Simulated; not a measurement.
**Cl- + LiH (LiHCl−): an exchange reaction of three atoms**

A grid of calculations on Cl- + LiH (the system Cl + HLi), charge −1, to see where the energy is lowest and how it rises around there.

Program: an electronic-structure code. Level of theory: RHF/aug-cc-pVTZ. These are calculated values, not measurements.

## (1) The part Cl− alone

File input.yaml:

```yaml
crystal:
  periodic: [false, false, false]
  atoms:
    - { symbol: Cl, position_ang: [0.0, 0.0, 0.0] }
total_charge: -1
basis:
  gaussian: { orbitals: aug-cc-pVTZ }
hamiltonian:
  xc: hf
```

Run with:

```
$ dft run input.yaml --threads 1 --pin off --max-ram 2560MiB --backend cpu --events-out ev --progress --plain --runs-dir out
```

The program printed:

```text
Warning: RAYON_NUM_THREADS=1 ignored (pool sized by the plan → 1); use --threads N
Engine: dft, aarch64-unknown-linux-gnu
Functional definition: HF
  exchange = exact_x
  correlation = 0
429 factors; their error is unknown
mean field evaluation 1: about -12505.2331 eV, gradient 1.2e1 eV
mean field evaluation 2: about -12505.4707 eV, gradient 5.3e0 eV
mean field evaluation 4: about -12505.5204 eV, gradient 2.1e-1 eV
mean field evaluation 8: about -12505.6309 eV, gradient 5.1e-5 eV
mean field -12505.63090537 eV, -459.5734591514 hartree, gradient 5.1e-5 eV, S^2 0.000000; 0 other end points of the search recorded, 0 dependent functions left out
reference -12505.63090537 eV, -459.5734591514 hartree; 9, 9 occupied and 41, 41 virtual orbitals, 429 factors
Total energy: -12505.63090537 eV, -459.5734591514 hartree
```

Run time: 0.12 s. Hardware: 1 thread of Arm Neoverse V1, shared host; peak memory 0.069 GiB.

## (2) Reference: LiH by itself

File input.yaml:

```yaml
crystal:
  periodic: [false, false, false]
  atoms:
    - { symbol: Li, position_ang: [0.0, 0.0, 0.0] }
    - { symbol: H, position_ang: [1.59, 0.0, 0.0] }
basis:
  gaussian: { orbitals: aug-cc-pVTZ }
hamiltonian:
  xc: hf
output:
  forces: true
relax:
  f_tol: 0.003
  max_steps: 120
```

Run with:

```
$ dft run input.yaml --threads 1 --pin off --max-ram 2560MiB --backend cpu --events-out ev --progress --plain --runs-dir out
```

The program printed, cut to the lines that bear on the results:

```text
Warning: RAYON_NUM_THREADS=1 ignored (pool sized by the plan → 1); use --threads N
[...]
[... 1 set-up line as earlier in the session ...]
[...]
235 factors; their error is unknown
[...]
mean field -217.33113952 eV, -7.9867720651 hartree, gradient 2.1e-5 eV, S^2 0.000000; 0 other end points of the search recorded, 0 dependent functions left out
[...]
reference -217.33113952 eV, -7.9867720651 hartree; 2, 2 occupied and 67, 67 virtual orbitals, 235 factors
relax step   1: F+E_penalty+E_count = -217.33113952 eV  Δ(F+E_penalty+E_count) = +0.000e0 eV  max|allowed force component| = 1.197e-1 eV/Å  Δτ_max = 0.0000 Å  (23 SCF iters, accepted)
[...]
relax step   2: F+E_penalty+E_count = -217.33218044 eV  Δ(F+E_penalty+E_count) = -1.041e-3 eV  max|allowed force component| = 4.966e-3 eV/Å  Δτ_max = 0.0084 Å  (21 SCF iters, accepted)
[...]
relax step   3: F+E_penalty+E_count = -217.33218231 eV  Δ(F+E_penalty+E_count) = -1.865e-6 eV  max|allowed force component| = 4.217e-5 eV/Å  Δτ_max = 0.0004 Å  (22 SCF iters, accepted)
235 factors; their error is unknown
[...]
mean field -217.33218231 eV, -7.9868103867 hartree, gradient 2.0e-5 eV, S^2 0.000000; 1 other end points of the search recorded, 0 dependent functions left out
[...]
reference -217.33218231 eV, -7.9868103867 hartree; 2, 2 occupied and 67, 67 virtual orbitals, 235 factors
Total energy: -217.33218231 eV, -7.9868103867 hartree
Atom 0 at    -0.008805    -0.000000    -0.000000 Å, force     0.000042    -0.000000     0.000000 eV/Å
Atom 1 at     1.598805     0.000000     0.000000 Å, force    -0.000042     0.000000    -0.000000 eV/Å
Dipole moment:    -1.256286    -0.000000    -0.000000 e Å
```

Run time: 0.44 s. Hardware: 1 thread of Arm Neoverse V1, shared host; peak memory 0.083 GiB.

Step by step:

| step | energy from step 1 (eV) | largest force component (eV/Å) |
| --- | --- | --- |
| 1 | 0.0000 | 0.1197 |
| 2 | -0.0010 | 0.0050 |
| 3 | -0.0010 | 0.0000 |

The bond:

| bond | before (Å) | after (Å) | change (Å) |
| --- | --- | --- | --- |
| Li1–H2 | 1.590 | 1.608 | +0.018 |

## (3) Setting up the map

The axes are (1) distance Cl1–Li2: 17 values from 1.840 to 3.840 Å; (2) distance Li2–H3: 17 values from 1.272 to 3.272 Å.

Nothing else is relaxed (the angle Cl1–Li2–H3 is fixed at 180 degrees). Energies count from Cl with charge -1 far from the relaxed LiH (each part in its own basis). Points are written as (first, second).

Below, 3 of the grid's runs; all are launched alike.

## (4) The run at (2.170 Å, 1.713 Å)

File input.yaml:

```yaml
crystal:
  periodic: [false, false, false]
  atoms:
    - { symbol: Cl, position_ang: [-2.17, 0.0, 0.0] }
    - { symbol: Li, position_ang: [0.0, 0.0, 0.0] }
    - { symbol: H, position_ang: [1.713, 0.0, 0.0] }
total_charge: -1
basis:
  gaussian: { orbitals: aug-cc-pVTZ }
hamiltonian:
  xc: hf
output:
  forces: true
```

Run with:

```
$ dft run input.yaml --threads 1 --pin off --max-ram 2560MiB --backend cpu --events-out ev --progress --plain --runs-dir out
```

The program printed, cut to the lines that bear on the results:

```text
Warning: RAYON_NUM_THREADS=1 ignored (pool sized by the plan → 1); use --threads N
[...]
[... 1 set-up line as earlier in the session ...]
[...]
664 factors; their error is unknown
[...]
mean field -12725.08674890 eV, -467.6383126484 hartree, gradient 2.0e-5 eV, S^2 0.000000; 0 other end points of the search recorded, 0 dependent functions left out
[...]
reference -12725.08674890 eV, -467.6383126484 hartree; 11, 11 occupied and 108, 108 virtual orbitals, 664 factors
Total energy: -12725.08674890 eV, -467.6383126484 hartree
Atom 0 at    -2.170000     0.000000     0.000000 Å, force    -0.149008     0.000000     0.000000 eV/Å
Atom 1 at     0.000000     0.000000     0.000000 Å, force     0.054378    -0.000000    -0.000000 eV/Å
Atom 2 at     1.713000     0.000000     0.000000 Å, force     0.094630     0.000000    -0.000000 eV/Å
Dipole moment:    -1.305543     0.000000    -0.000000 e Å
```

Run time: 0.84 s. Hardware: 1 thread of Arm Neoverse V1, shared host; peak memory 0.15 GiB.

On the map this point reads −2.12 eV.

## (5) The run at (3.216 Å, 2.799 Å)

File input.yaml:

```yaml
crystal:
  periodic: [false, false, false]
  atoms:
    - { symbol: Cl, position_ang: [-3.216, 0.0, 0.0] }
    - { symbol: Li, position_ang: [0.0, 0.0, 0.0] }
    - { symbol: H, position_ang: [2.799, 0.0, 0.0] }
total_charge: -1
basis:
  gaussian: { orbitals: aug-cc-pVTZ }
hamiltonian:
  xc: hf
output:
  forces: true
```

Run with:

```
$ dft run input.yaml --threads 1 --pin off --max-ram 2560MiB --backend cpu --events-out ev --progress --plain --runs-dir out
```

The program printed, cut to the lines that bear on the results:

```text
Warning: RAYON_NUM_THREADS=1 ignored (pool sized by the plan → 1); use --threads N
[...]
[... 1 set-up line as earlier in the session ...]
[...]
664 factors; their error is unknown
[...]
mean field -12723.25162295 eV, -467.5708730138 hartree, gradient 1.6e-5 eV, S^2 0.000000; 0 other end points of the search recorded, 0 dependent functions left out
[...]
reference -12723.25162295 eV, -467.5708730138 hartree; 11, 11 occupied and 108, 108 virtual orbitals, 664 factors
Total energy: -12723.25162295 eV, -467.5708730138 hartree
Atom 0 at    -3.216000     0.000000     0.000000 Å, force     0.966269    -0.000000     0.000000 eV/Å
Atom 1 at     0.000000     0.000000     0.000000 Å, force     0.147573    -0.000000    -0.000000 eV/Å
Atom 2 at     2.799000     0.000000     0.000000 Å, force    -1.113841     0.000000    -0.000000 eV/Å
Dipole moment:    -1.860370     0.000000     0.000000 e Å
```

Wall time 0.81 s (1 thread of Arm Neoverse V1, shared host); peak memory 0.14 GiB.

Energy on the map's scale: −0.29 eV.

## (6) The run at (1.894 Å, 2.501 Å)

File input.yaml:

```yaml
crystal:
  periodic: [false, false, false]
  atoms:
    - { symbol: Cl, position_ang: [-1.894, 0.0, 0.0] }
    - { symbol: Li, position_ang: [0.0, 0.0, 0.0] }
    - { symbol: H, position_ang: [2.501, 0.0, 0.0] }
total_charge: -1
basis:
  gaussian: { orbitals: aug-cc-pVTZ }
hamiltonian:
  xc: hf
output:
  forces: true
```

Run with:

```
$ dft run input.yaml --threads 1 --pin off --max-ram 2560MiB --backend cpu --events-out ev --progress --plain --runs-dir out
```

The program printed, cut to the lines that bear on the results:

```text
Warning: RAYON_NUM_THREADS=1 ignored (pool sized by the plan → 1); use --threads N
[...]
[... 1 set-up line as earlier in the session ...]
[...]
664 factors; their error is unknown
[...]
mean field -12724.27324468 eV, -467.6084169199 hartree, gradient 1.1e-5 eV, S^2 0.000000; 0 other end points of the search recorded, 0 dependent functions left out
[...]
reference -12724.27324468 eV, -467.6084169199 hartree; 11, 11 occupied and 108, 108 virtual orbitals, 664 factors
Total energy: -12724.27324468 eV, -467.6084169199 hartree
Atom 0 at    -1.894000     0.000000     0.000000 Å, force    -2.532157    -0.000000    -0.000000 eV/Å
Atom 1 at     0.000000     0.000000     0.000000 Å, force     3.386843     0.000000     0.000000 eV/Å
Atom 2 at     2.501000     0.000000     0.000000 Å, force    -0.854686     0.000000     0.000000 eV/Å
Dipole moment:    -2.032265     0.000000     0.000000 e Å
```

Wall time 0.81 s (1 thread of Arm Neoverse V1, shared host); peak memory 0.14 GiB.

That is −1.31 eV from the zero.

## (7) All points together

289 points were computed. Energies in eV, from Cl with charge -1 far from the relaxed LiH (each part in its own basis); the table lists every other line.

```tsv
distance Li2–H3 (Å) ↓, distance Cl1–Li2 (Å) →	1.840	1.974	2.170	2.399	2.652	2.926	3.216	3.521	3.840
3.272	−0.57	−0.86	−0.94	−0.77	−0.47	−0.13	0.19	0.48	0.74
2.953	−0.79	−1.09	−1.18	−1.03	−0.75	−0.43	−0.12	0.16	0.39
2.648	−1.03	−1.34	−1.45	−1.32	−1.06	−0.75	−0.46	−0.20	0.03
2.358	−1.27	−1.59	−1.72	−1.61	−1.37	−1.08	−0.81	−0.56	−0.35
2.084	−1.48	−1.82	−1.96	−1.87	−1.65	−1.38	−1.12	−0.89	−0.70
1.831	−1.61	−1.95	−2.11	−2.03	−1.83	−1.59	−1.35	−1.13	−0.95
1.602	−1.56	−1.92	−2.08	−2.02	−1.84	−1.61	−1.38	−1.18	−1.00
1.406	−1.26	−1.62	−1.79	−1.74	−1.57	−1.35	−1.14	−0.94	−0.78
1.272	−0.80	−1.16	−1.33	−1.29	−1.12	−0.91	−0.70	−0.52	−0.36
```

On the same grid, largest force on an atom (eV/Å):

```
distance Li2–H3 (Å) ↓, distance Cl1–Li2 (Å) →  1.840  1.974  2.170  2.399  2.652  2.926  3.216  3.521  3.840
                                        3.272   3.89   1.92   0.71   1.03   1.25   1.20   1.05   0.96   1.00
                                        2.953   4.07   2.11   0.82   0.96   1.18   1.14   1.05   1.10   1.15
                                        2.648   4.24   2.28   0.91   0.98   1.11   1.11   1.17   1.22   1.27
                                        2.358   4.33   2.38   0.93   1.00   1.07   1.14   1.20   1.26   1.31
                                        2.084   4.27   2.32   0.82   0.86   0.96   1.00   1.07   1.13   1.18
                                        1.831   3.89   1.94   0.44   0.64   0.89   0.88   0.77   0.66   0.71
                                        1.602   3.70   1.72   0.69   1.20   1.38   1.32   1.16   0.98   0.82
                                        1.406   3.71   2.49   2.46   2.95   3.14   3.09   2.94   2.78   2.62
                                        1.272   4.54   4.55   4.55   5.03   5.23   5.19   5.06   4.90   4.76
```

## (8) Results

| quantity | value |
| --- | --- |
| lowest point | (2.170 Å, 1.713 Å), −2.12 eV |
| highest computed point | (3.840 Å, 3.272 Å), 2.86 eV above the lowest |
| largest force on an atom (eV/Å) | 0.15 at (2.170 Å, 1.713 Å) to 5.23 at (2.652 Å, 1.272 Å); 0.15 at the lowest point |
| time for the whole task | 4.2 min on 1 thread, shared host |

What this shows: The lowest computed point is at (2.170 Å, 1.713 Å), −2.12 eV from Cl with charge -1 far from the relaxed LiH (each part in its own basis). No other kind of well shows on this grid. The highest computed point, (3.840 Å, 3.272 Å), lies 2.86 eV above the lowest. Round the minimum the two coordinates are nearly uncoupled. 
